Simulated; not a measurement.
# BH5N2O: molecular dynamics, part 2 of 2

Aim: follow the molecule's vibrations and see whether its bonds hold. The start is relaxed first. Runs: 250 steps of 0.5 fs under a Langevin thermostat at 1500 K; 250 steps of 0.5 fs under a Langevin thermostat, set from 400 K to 800 K by a schedule. SMILES of the start: NB(N)O.

RKS PBE/STO-3G.

### 11 What the atoms did

One step in 10; energies are changes from step 0:

```csv
time (fs),T (K),potential energy change (meV/atom)
0.0,356,0.0
5.0,262,9.5
10.0,209,18.3
15.0,174,24.7
20.0,119,31.9
25.0,132,30.1
30.0,140,28.5
35.0,123,31.1
40.0,134,28.9
45.0,183,21.8
50.0,178,21.4
55.0,267,11.6
60.0,249,13.7
65.0,252,15.1
70.0,241,17.1
75.0,207,21.8
80.0,189,25.2
85.0,166,27.7
90.0,99,41.0
95.0,147,36.8
100.0,194,31.1
105.0,274,22.3
110.0,322,17.4
115.0,324,21.2
120.0,347,22.3
125.0,330,23.8
```

time (fs), T (K) and a bar:
```
      0.0        356 ##############################
      5.5        226 ###############
     11.0        105 #
     16.5         99 
     21.5        137 ####
     27.0        263 ###################
     32.5        259 ###################
     38.0        187 ##########
     43.5        118 ##
     49.0        109 #
     54.5        236 ################
     60.0        249 ##################
     65.0        252 ##################
     70.5        182 ##########
     76.0        121 ###
     81.5        155 #######
     87.0        283 ######################
     92.5        306 ########################
     98.0        233 ################
    103.5        135 ####
    108.5        153 ######
    114.0        252 ##################
    119.5        344 #############################
    125.0        330 ###########################
```

Maxima of the velocity power spectrum (cm⁻¹, relative height; resolution about 530 cm⁻¹): 530 (35), 3670 (100).

### 12 Snapshots as a file

Extended XYZ, with forces in eV/Å:

```xyz
9
time_fs=15.5 T=125 dE=0.2848
B    -0.055    0.045   -0.043    0.510   -0.874   -0.124
O     0.119    0.086    1.347   -0.148    0.039    0.272
H    -0.768   -0.172    1.789   -0.197    0.117   -0.089
N     1.185    0.221   -0.753    2.453    0.130    0.980
H     1.340   -0.080   -1.738   -0.253   -0.027   -0.210
H     2.147    0.121   -0.209   -2.359    0.334   -1.056
N    -1.262   -0.301   -0.742    1.896    0.401    1.701
H    -2.139   -0.481   -0.296   -1.847   -0.256    1.109
H    -1.372   -0.242   -1.728   -0.054    0.137   -2.584
9
time_fs=31.0 T=175 dE=0.2161
B    -0.018   -0.043   -0.058   -0.384    0.397    0.853
O     0.162    0.108    1.342   -0.665   -0.291   -0.214
H    -0.794    0.027    1.729    0.251    0.013    0.048
N     1.173    0.210   -0.797    0.311    0.388    0.821
H     1.311   -0.135   -1.737    0.041   -0.574   -1.771
H     2.076    0.148   -0.287    0.201    0.126    0.277
N    -1.288   -0.250   -0.693   -2.072   -0.635   -1.351
H    -2.239   -0.484   -0.198    2.008    0.501   -0.834
H    -1.411   -0.307   -1.781    0.308    0.074    2.170
9
time_fs=47.0 T=201 dE=0.1669
B     0.014   -0.065   -0.048   -0.241    0.877    0.338
O     0.166    0.099    1.341    1.164   -0.072   -0.194
H    -0.743    0.176    1.784   -0.638   -0.122   -0.110
N     1.174    0.190   -0.877   -1.629   -0.606   -1.006
H     1.246   -0.242   -1.836   -0.111    0.201    0.366
H     2.092    0.232   -0.456    1.627    0.025    0.872
N    -1.277   -0.208   -0.644   -1.711   -0.610   -0.738
H    -2.193   -0.338   -0.087    1.374    0.096   -0.805
H    -1.435   -0.364   -1.694    0.165    0.211    1.278
9
time_fs=62.5 T=107 dE=0.3101
B     0.021    0.049   -0.050    0.029   -0.740   -0.348
O     0.196    0.082    1.355   -0.338    0.237   -0.504
H    -0.792    0.042    1.646    0.210    0.051    0.536
N     1.167    0.142   -0.916    0.235   -0.495   -1.141
H     1.121   -0.300   -1.915    0.342    0.862    1.922
H     2.138    0.116   -0.488   -0.576   -0.116   -0.533
N    -1.283   -0.190   -0.619    3.216    0.879    1.422
H    -2.076   -0.348   -0.054   -2.561   -0.460    1.589
H    -1.461   -0.268   -1.586   -0.557   -0.218   -2.944
9
time_fs=78.0 T=255 dE=0.1406
B     0.003    0.050   -0.041    0.851   -0.597   -1.053
O     0.243    0.087    1.321   -0.155   -0.019    1.251
H    -0.658   -0.074    1.814    0.452    0.202   -0.443
N     1.178    0.112   -0.908    0.002    0.480    2.131
H     1.094   -0.118   -1.894    0.106   -0.326   -1.302
H     2.161   -0.010   -0.525   -0.947    0.119   -0.401
N    -1.290   -0.168   -0.610   -1.341    0.005   -0.288
H    -2.179   -0.266   -0.018    1.031    0.253   -0.923
H    -1.481   -0.104   -1.655    0.002   -0.118    1.027
9
time_fs=94.0 T=146 dE=0.3271
B     0.015   -0.052   -0.066   -0.491    1.053    0.502
O     0.320    0.079    1.320   -0.592   -0.418   -0.394
H    -0.595   -0.001    1.793    0.160   -0.033    0.009
N     1.147    0.105   -0.903    0.576   -0.335    3.101
H     1.177    0.125   -1.884   -0.045   -0.045   -3.345
H     2.088    0.021   -0.468    0.096    0.083   -0.142
N    -1.324   -0.140   -0.608   -2.396    0.547   -0.150
H    -2.227    0.133   -0.011    2.234   -0.646   -1.412
H    -1.538    0.004   -1.668    0.458   -0.206    1.831
9
time_fs=109.5 T=273 dE=0.2274
B     0.021    0.002   -0.065   -0.846    0.216    0.740
O     0.346    0.017    1.295    0.777    0.110   -0.174
H    -0.506   -0.004    1.832   -0.867   -0.094    0.295
N     1.150    0.040   -0.910    1.025    0.349   -2.527
H     1.117    0.184   -1.978   -0.238   -0.254    1.456
H     2.124    0.259   -0.581   -0.430   -0.259    0.250
N    -1.367   -0.118   -0.561    1.703   -1.009    0.484
H    -2.064    0.474   -0.121   -1.188    0.855    1.386
H    -1.475    0.110   -1.546    0.064    0.087   -1.910
9
time_fs=125.0 T=330 dE=0.2138
B     0.038    0.072   -0.059    0.593   -0.630   -0.333
O     0.352   -0.050    1.293   -0.065    0.217    0.711
H    -0.557   -0.145    1.782    0.413    0.059   -0.240
N     1.148   -0.029   -0.984   -0.090    0.984   -2.265
H     1.094    0.313   -2.035   -0.281   -0.707    2.255
H     2.122    0.181   -0.663   -0.010   -0.154    0.324
N    -1.350   -0.046   -0.483   -0.857    0.935   -0.997
H    -2.008    0.594    0.062    0.170   -0.439   -0.143
H    -1.517    0.218   -1.510    0.126   -0.264    0.686
```

Reading of run 2. Under a schedule from 400 to 800 K over 125 fs, the atoms average 264 K over the last tenth of the run. Such a rate, of order 10^16 K/s, is far beyond any furnace or quench, and the atoms lag the set-point. The bonding pattern survives the run.

### 13 Results

The summary covers parts 1 to 2.

| quantity | value |
| --- | --- |
| relaxation of the start | 18 moves, 2.105 eV lower |
| run 1: length | 250 steps of 0.5 fs |
| run 1: temperature, first and last step | 1333 and 713 K |
| run 1: temperature, second half | mean 814 K, from 518 to 1219 K |
| run 1: potential energy, second half | +82 meV/atom from this run's first step |
| run 1: bonds formed or broken | 0 |
| run 2: length | 250 steps of 0.5 fs |
| run 2: temperature, first and last step | 356 and 330 K |
| run 2: temperature, second half | mean 226 K, from 73 to 356 K |
| run 2: potential energy, second half | +26 meV/atom from this run's first step |
| run 2: bonds formed or broken | 0 |

In words: Mean temperatures of the second halves: 814 K, 226 K. No bond formed or broke in any run. A run of 125 fs with 9 atoms shows the motion but fixes no equilibrium value. The nuclei move classically, without zero-point motion, which matters most for hydrogen. The basis is very small, so the numbers are rough.

Wall times with 9 atoms in the input: PBE/STO-3G relaxation, 26 s; PBE/STO-3G dynamics (2 runs), 4.2 to 4.3 min each. They ran on one thread of Arm Neoverse V2. Launch command: `dft run input.yaml --threads 1 --pin off --max-ram 2048MiB --backend cpu --events-out ev --progress --plain --runs-dir out`. Each time covers all that its run computed. The hosts were shared with other jobs. The program was a development build.
